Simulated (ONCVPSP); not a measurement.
**Pseudopotential generation for germanium: ONCV, LDA (Perdew-Wang 92)**

Task: generate the file, and judge it by its errors in other configurations, its logarithmic derivatives, its ghosts and its cutoff.

Program: ONCVPSP 4.0.1.1 (patched build). Reference atom: LDA (Perdew-Wang 92), scalar-relativistic, spherical and spin-unpolarised. All values are calculated.

## (1) Starting point

The settings as typed:

```
element                 : germanium (Ge, Z = 32)
type                    : optimised norm-conserving Vanderbilt (ONCV)
frozen core             : [Ar]
valence charge          : 14
reference configuration : 3d10 4s2 4p2
partial waves           : 4s: rc 1.50 bohr, ncon 4, nbas 7, qcut 4.7 1/bohr, 2 projectors, debl 3.2 Ha; 4p: rc 1.70 bohr, ncon 4, nbas 8, qcut 4.1 1/bohr, 2 projectors, debl 2.5 Ha; 3d: rc 0.70 bohr, ncon 4, nbas 8, qcut 26.6 1/bohr, 2 projectors, debl 3.9 Ha
local potential         : polynomial inside 0.60 bohr (lpopt 5, dvloc0 0 Ha)
core correction         : not asked for
```

The nodes and maxima of the atom's own shells, from an earlier all-electron run, set the scale for the radii.

All-electron outer shells of the reference configuration (LDA (PZ), scalar-relativistic, ld1.x):

```json
{"shell": "3s", "level (eV)": "-167.73", "outermost node (bohr)": "0.26", "outermost maximum (bohr)": "0.54"}
{"shell": "3p", "level (eV)": "-115.38", "outermost node (bohr)": "0.23", "outermost maximum (bohr)": "0.54"}
{"shell": "3d", "level (eV)": "-29.55", "outermost node (bohr)": "–", "outermost maximum (bohr)": "0.50"}
{"shell": "4s", "level (eV)": "-11.95", "outermost node (bohr)": "0.77", "outermost maximum (bohr)": "1.73"}
{"shell": "4p", "level (eV)": "-4.05", "outermost node (bohr)": "0.82", "outermost maximum (bohr)": "2.19"}
```

## (2) Generating the potential

The input, Ge.dat:

```
# ATOM AND REFERENCE CONFIGURATION
# atsym  z   nc   nv     iexc    psfile
  Ge 32.00    5    3  -001012      upf
#
#   n    l    f
    1    0    2.00
    2    0    2.00
    2    1    6.00
    3    0    2.00
    3    1    6.00
    3    2   10.00
    4    0    2.00
    4    1    2.00
#
# PSEUDOPOTENTIAL AND OPTIMIZATION
# lmax
    2
#
#   l,   rc,      ep,       ncon, nbas, qcut
    0    1.50    0.00    4    7    4.70
    1    1.70    0.00    4    8    4.10
    2    0.70    0.00    4    8   26.60
#
# LOCAL POTENTIAL
# lloc, lpopt,  rc(5),   dvloc0
    4    5    0.60    0.00
#
# VANDERBILT-KLEINMAN-BYLANDER PROJECTORs
# l, nproj, debl
    0    2    3.20
    1    2    2.50
    2    2    3.90
#
# MODEL CORE CHARGE
# icmod, fcfact, rcfact
    0    0.00    0.00
#
# LOG DERIVATIVE ANALYSIS
# epsh1, epsh2, depsh
   -3.00    5.00    0.02
#
# OUTPUT GRID
# rlmax, drl
    6.00    0.01
#
# TEST CONFIGURATIONS
# ncnf
    4
# nvcnf
#   n    l    f
    3
    3    2   10.00
    4    0    2.00
    4    1    1.00
#
    3
    3    2   10.00
    4    0    2.00
    4    1    0.00
#
    3
    3    2   10.00
    4    0    1.00
    4    1    0.00
#
    3
    3    2    9.00
    4    0    2.00
    4    1    3.00
#
```

The run is started by

```bash
$ oncvpsp.x < Ge.dat > Ge.out
```

What the program wrote to Ge.out (without the consistency checks and plot data):

```text
ONCVPSP  (Optimized Norm-Conservinng Vanderbilt PSeudopotential)
scalar-relativistic version 4.0.1.1, modified

#   n    l    f        energy (Ha)
    1    0    2.00    -4.0208007E+02
    2    0    2.00    -5.0326278E+01
    2    1    6.00    -4.4027711E+01
    3    0    2.00    -6.1642947E+00
    3    1    6.00    -4.2403417E+00
    3    2   10.00    -1.0862891E+00
    4    0    2.00    -4.3899520E-01
    4    1    2.00    -1.4871438E-01

Reference configufation results
  iterations    27
  all-electron total energy (Ha)   -2.09589946D+03

Begin loop to  construct optimized pseudo wave functions
and semi-local pseudopoentials for all angular momenta

   Wellstate for l =  0  n =  6
     eigenvalue =   2.7610
     asymptotic potential =   3.2610
     half-point radius =  3.2863

Calculating optimized projector #   1

 for l=   0

    Fraction of norm inside rc  0.225261
    Optimizing pswf for qcut=   4.71 a_B^-1,  ecut=  11.10 Ha
    Residual kinetic energy error=  2.40D-04 Ha

    Energy error per electron        Cutoff
         Ha          eV             Ha
         0.01000     0.27211        6.07
         0.00100     0.02721        8.77
         0.00010     0.00272       40.78
         0.00001     0.00027       56.81

Calculating optimized projector #   2

 for l=   0

    Fraction of norm inside rc  0.095813
    Optimizing pswf for qcut=   4.71 a_B^-1,  ecut=  11.10 Ha
    Residual kinetic energy error=  1.10D-02 Ha

    Energy error per electron        Cutoff
         Ha          eV             Ha
         0.01000     0.27211       13.44
         0.00100     0.02721       66.68
         0.00010     0.00272       79.61
         0.00001     0.00027      106.34

   Wellstate for l =  1  n =  6
     eigenvalue =   2.3513
     asymptotic potential =   2.8513
     half-point radius =  3.8250

Calculating optimized projector #   1

 for l=   1

    Fraction of norm inside rc  0.149040
    Optimizing pswf for qcut=   4.11 a_B^-1,  ecut=   8.43 Ha
    Residual kinetic energy error=  3.31D-04 Ha

    Energy error per electron        Cutoff
         Ha          eV             Ha
         0.01000     0.27211        1.91
         0.00100     0.02721        6.68
         0.00010     0.00272       12.97
         0.00001     0.00027       34.11

Calculating optimized projector #   2

 for l=   1

    Fraction of norm inside rc  0.117369
    Optimizing pswf for qcut=   4.11 a_B^-1,  ecut=   8.43 Ha
    Residual kinetic energy error=  7.05D-03 Ha

    Energy error per electron        Cutoff
         Ha          eV             Ha
         0.01000     0.27211        7.61
         0.00100     0.02721       63.75
         0.00010     0.00272       93.27
         0.00001     0.00027      119.71

   Wellstate for l =  2  n =  5
     eigenvalue =   2.8137
     asymptotic potential =   3.3137
     half-point radius =  2.6812

Calculating optimized projector #   1

 for l=   2

    Fraction of norm inside rc  0.556484
    Optimizing pswf for qcut=  26.58 a_B^-1,  ecut= 353.35 Ha
    Residual kinetic energy error=  1.73D-08 Ha

    Energy error per electron        Cutoff
         Ha          eV             Ha
         0.01000     0.27211      188.23
         0.00100     0.02721      229.90
         0.00010     0.00272      264.35
         0.00001     0.00027      292.12

Calculating optimized projector #   2

 for l=   2

    Fraction of norm inside rc  0.042254
    Optimizing pswf for qcut=  26.58 a_B^-1,  ecut= 353.35 Ha
    Residual kinetic energy error=  3.90D-09 Ha

    Energy error per electron        Cutoff
         Ha          eV             Ha
         0.01000     0.27211      152.68
         0.00100     0.02721      202.15
         0.00010     0.00272      243.63
         0.00001     0.00027      278.95

Construct Vanderbilt / Kleinmman-Bylander projectors

B matrix Hermiticity error, ll=   0
   1   2   -2.0119E-04

  Orthonormal projector coefficients  2.0180E+01  2.8472E+00

B matrix Hermiticity error, ll=   1
   1   2   -1.0736E-04

  Orthonormal projector coefficients  1.0791E+01  1.4942E+00

B matrix Hermiticity error, ll=   2
   1   2   -6.1147E-04

  Orthonormal projector coefficients -3.0132E+01 -6.0999E+00

Pseudoatom total energy  -93.125552

Diagnostic tests using Vanderbilt-Kleinman-Bylander pseudopotentials
  1 or more projectors used as specified by nproj input data

   l    rcore       rmatch      e in        delta e   norm test  slope test

   0   1.5022667   1.5478788  -0.4389952  -0.0000009   1.0000367   1.0000212
   0   1.5022667   1.5478788   2.7610048   0.0000079   1.0003140   1.0003140

   1   1.7033529   1.7550704  -0.1487144   0.0000022   1.0000626   1.0000492
   1   1.7033529   1.7550704   2.3512856   0.0000051   1.0001857   1.0001857

   2   0.7027543   0.7240914  -1.0862891  -0.0000305   1.0002330   1.0001961
   2   0.7027543   0.7240914   2.8137109  -0.0001796   1.0006581   1.0006581

 Testing for bound ghosts
   n   l    E NL Schr. Eq   E Basis Diag.   E Cutoff

       0                      -10.170900     82.37  WARNING - GHOST(-)
   1   0       -0.438996       -0.421259     82.37

       1                       -0.503067    103.42  WARNING - GHOST(-)
   2   1       -0.148712       -0.114086    103.42

   3   2       -1.086320       -1.047678    696.50

 Testing for highly-localized positive-energy ghosts
       l    <radius>/rc     E Basis Diag.   E Cutoff

Test configuration 0

   n   l     f        eae           eps        diff
   1   0  2.0000 -402.08006791
   2   0  2.0000  -50.32627815
   2   1  6.0000  -44.02771123
   3   0  2.0000   -6.16429471
   3   1  6.0000   -4.24034169
   3   2 10.0000   -1.08628908   -1.08631963   -3.05D-05
   4   0  2.0000   -0.43899520   -0.43899605   -8.51D-07
   4   1  2.0000   -0.14871438   -0.14871219    2.19D-06

    Total energies and differences
      AE_ref= -2.09589946D+03  AE_tst= -2.09589946D+03  dif=  0.00D+00
      PS_ref= -9.31255522D+01  PS_tst= -9.31255522D+01  dif=  0.00D+00
      PSP excitation error=  0.00D+00

Test configuration 1

   n   l     f        eae           eps        diff
   1   0  2.0000 -402.41701054
   2   0  2.0000  -50.66024650
   2   1  6.0000  -44.36208384
   3   0  2.0000   -6.49803710
   3   1  6.0000   -4.57407500
   3   2 10.0000   -1.41913436   -1.41736114    1.77D-03
   4   0  2.0000   -0.74021131   -0.74022428   -1.30D-05
   4   1  1.0000   -0.42146137   -0.42147942   -1.80D-05

    Total energies and differences
      AE_ref= -2.09589946D+03  AE_tst= -2.09561905D+03  dif=  2.80D-01
      PS_ref= -9.31255522D+01  PS_tst= -9.28450899D+01  dif=  2.80D-01
      PSP excitation error= -4.97D-05

Test configuration 2

   n   l     f        eae           eps        diff
   1   0  2.0000 -402.82842097
   2   0  2.0000  -51.06508515
   2   1  6.0000  -44.76777488
   3   0  2.0000   -6.90192104
   3   1  6.0000   -4.97785661
   3   2 10.0000   -1.82088312   -1.81561179    5.27D-03
   4   0  2.0000   -1.08894223   -1.08881402    1.28D-04

    Total energies and differences
      AE_ref= -2.09589946D+03  AE_tst= -2.09504172D+03  dif=  8.58D-01
      PS_ref= -9.31255522D+01  PS_tst= -9.22677034D+01  dif=  8.58D-01
      PSP excitation error= -1.10D-04

Test configuration 3

   n   l     f        eae           eps        diff
   1   0  2.0000 -403.35892087
   2   0  2.0000  -51.58296644
   2   1  6.0000  -45.28677520
   3   0  2.0000   -7.41979906
   3   1  6.0000   -5.49515852
   3   2 10.0000   -2.33293259   -2.32118153    1.18D-02
   4   0  1.0000   -1.50292907   -1.50215662    7.72D-04

    Total energies and differences
      AE_ref= -2.09589946D+03  AE_tst= -2.09374760D+03  dif=  2.15D+00
      PS_ref= -9.31255522D+01  PS_tst= -9.09738212D+01  dif=  2.15D+00
      PSP excitation error=  1.35D-04

Test configuration 4

   n   l     f        eae           eps        diff
   1   0  2.0000 -402.50839161
   2   0  2.0000  -50.79797257
   2   1  6.0000  -44.49531741
   3   0  2.0000   -6.55480033
   3   1  6.0000   -4.62266043
   3   2  9.0000   -1.44696328   -1.48177998   -3.48D-02
   4   0  2.0000   -0.52290211   -0.52115708    1.75D-03
   4   1  3.0000   -0.19499498   -0.19369716    1.30D-03

    Total energies and differences
      AE_ref= -2.09589946D+03  AE_tst= -2.09480686D+03  dif=  1.09D+00
      PS_ref= -9.31255522D+01  PS_tst= -9.20162442D+01  dif=  1.11D+00
      PSP excitation error= -1.67D-02
```

Wall time 5.2 s (1 thread of Neoverse-N1, shared host).

All-electron and pseudo partial waves u(r) = r·R(r), from the program's wave files:

| r (bohr) | 3d AE | 3d PS | 4p AE | 4p PS |
| --- | --- | --- | --- | --- |
| 0.085 | 0.1176 | 0.0546 | 0.1410 | 0.0017 |
| 0.170 | 0.4483 | 0.3331 | 0.0965 | 0.0070 |
| 0.255 | 0.7800 | 0.7412 | -0.0556 | 0.0162 |
| 0.340 | 1.0080 | 1.0405 | -0.1827 | 0.0295 |
| 0.425 | 1.1226 | 1.1545 | -0.2441 | 0.0471 |
| 0.510 | 1.1501 | 1.1596 | -0.2450 | 0.0691 |
| 0.595 | 1.1207 | 1.1213 | -0.2031 | 0.0952 |
| 0.680 | 1.0587 | 1.0584 | -0.1358 | 0.1252 |
| 0.765 | 0.9803 | 0.9801 | -0.0557 | 0.1585 |
| 0.850 | 0.8957 | 0.8955 | 0.0284 | 0.1946 |
| 0.935 | 0.8110 | 0.8108 | 0.1113 | 0.2329 |
| 1.020 | 0.7295 | 0.7294 | 0.1895 | 0.2731 |
| 1.105 | 0.6532 | 0.6530 | 0.2613 | 0.3146 |
| 1.190 | 0.5828 | 0.5826 | 0.3258 | 0.3568 |
| 1.275 | 0.5186 | 0.5185 | 0.3828 | 0.3987 |
| 1.360 | 0.4606 | 0.4605 | 0.4324 | 0.4393 |
| 1.445 | 0.4085 | 0.4084 | 0.4749 | 0.4772 |
| 1.530 | 0.3618 | 0.3618 | 0.5108 | 0.5113 |
| 1.615 | 0.3202 | 0.3202 | 0.5406 | 0.5406 |
| 1.700 | 0.2832 | 0.2831 | 0.5648 | 0.5647 |
| 1.785 | 0.2503 | 0.2502 | 0.5839 | 0.5839 |
| 1.870 | 0.2211 | 0.2211 | 0.5985 | 0.5984 |
| 1.955 | 0.1952 | 0.1952 | 0.6090 | 0.6090 |
| 2.040 | 0.1724 | 0.1723 | 0.6159 | 0.6159 |
| 2.125 | 0.1521 | 0.1521 | 0.6196 | 0.6196 |
| 2.210 | 0.1342 | 0.1342 | 0.6205 | 0.6205 |

## (3) Transferability, from the output's test configurations

Energies count from the reference configuration 3d10 4s2 4p2; the error is all-electron less pseudo.

```csv
valence configuration,charge,ΔE all-electron (eV),error AE − PS (meV)
3d10 4s2 4p1,+1,7.630,-1.4
3d10 4s2 4p0,+2,23.340,-3.0
3d10 4s1 4p0,+3,58.555,+3.7
3d9 4s2 4p3,0,29.731,-454
```

## (4) Logarithmic derivatives

Taken from the files of the generation run. The phase is arctan(r·R′/R) of the radial function R, unwrapped, with energies in Ha. A pole is an energy at which the radial function vanishes at the test radius. The pseudo phase is shifted by a multiple of π to meet the all-electron one at the reference energy. Levels narrower than the energy grid can be missing from the poles. The last column is the largest difference on the grid between −0.5 and +0.5 Ha.

```tsv
channel	radius (bohr)	reference (Ha)	poles AE	poles PS	window around the reference with phases within 0.05 rad (Ha)	largest difference near zero (rad)
s	1.52	-0.44	3.85	3.83	the whole range	0.001
p	1.72	-0.15	3.08	-0.51, 3.08	above -0.5	0.002
d	0.71	-1.09	4.58	4.58	the whole range	0.000
```

Phases (rad) along the scan:

| E (Ha) | p AE | p PS | d AE | d PS |
| --- | --- | --- | --- | --- |
| -2.98 | 1.242 | 4.366 | -0.461 | -0.461 |
| -2.54 | 1.193 | 4.320 | -0.621 | -0.621 |
| -2.10 | 1.127 | 4.256 | -0.764 | -0.764 |
| -1.66 | 1.029 | 4.159 | -0.887 | -0.887 |
| -1.22 | 0.868 | 3.998 | -0.991 | -0.991 |
| -0.78 | 0.569 | 3.698 | -1.080 | -1.080 |
| -0.34 | 0.020 | 0.022 | -1.155 | -1.155 |
| 0.10 | -0.622 | -0.622 | -1.219 | -1.219 |
| 0.54 | -1.020 | -1.020 | -1.274 | -1.274 |
| 0.98 | -1.230 | -1.230 | -1.322 | -1.322 |
| 1.42 | -1.353 | -1.353 | -1.365 | -1.365 |
| 1.86 | -1.433 | -1.433 | -1.402 | -1.402 |
| 2.30 | -1.492 | -1.492 | -1.436 | -1.436 |
| 2.74 | -1.539 | -1.539 | -1.466 | -1.466 |
| 3.18 | -1.579 | -1.579 | -1.494 | -1.494 |
| 3.62 | -1.617 | -1.618 | -1.520 | -1.520 |
| 4.06 | -1.655 | -1.657 | -1.544 | -1.544 |
| 4.50 | -1.697 | -1.703 | -1.567 | -1.567 |
| 4.94 | -1.748 | -1.762 | -1.589 | -1.589 |

## (5) Convergence and ghost test

From the same output: the cutoffs (Ha) at which the residual kinetic energy of the hardest occupied pseudo-wave falls to 1 and 0.1 mHa per electron are 230 Ha and 264 Ha.

The program's own ghost test: GHOST(-) flagged for s at -276.8 eV, p at -13.7 eV; no localised positive-energy state flagged.

Cutoff (Ha) at which the first wave of each channel reaches a given error (Ha per electron):

| error | s | p | d |
| --- | --- | --- | --- |
| 1.0e-02 | 6.1 | 1.9 | 188.2 |
| 3.2e-03 | 7.4 | 3.0 | 210.0 |
| 1.0e-03 | 8.8 | 6.7 | 229.9 |
| 3.2e-04 | 10.5 | 8.5 | 247.6 |
| 1.0e-04 | 40.8 | 13.0 | 264.3 |
| 3.2e-05 | 50.9 | 20.4 | 279.7 |
| 1.0e-05 | 56.8 | 34.1 | 292.1 |

## (6) What came out

| quantity | value |
| --- | --- |
| cutoffs for 1 and 0.1 mHa per electron, occupied waves | 230 Ha and 264 Ha |
| bound ghosts | s at -276.76 eV, p at -13.69 eV |
| GHOST(+) flags | none at low energy |
| largest test error (AE − PS) | -454 meV, for 3d9 4s2 4p3 |
| largest phase difference near zero energy, channels read | 0.002 rad |

What this shows: It has a bound ghost (s, p), a state that the atom doesn't have, and that rules the file out. By total energies transferability is poor: the largest error is 454 meV on 29.7 eV, for 3d9 4s2 4p3. It counts as very hard, with 230 Ha needed at the looser tolerance. At the looser tolerance the 3d wave is the slowest; 4s needs 9 Ha. Near zero energy the phases of the channels with partial waves agree within 0.002 rad. The pseudo curves have a pole with no partner nearby in the atom's: p at -0.51 Ha. These are tests on the free atom; a crystal test is still owed.
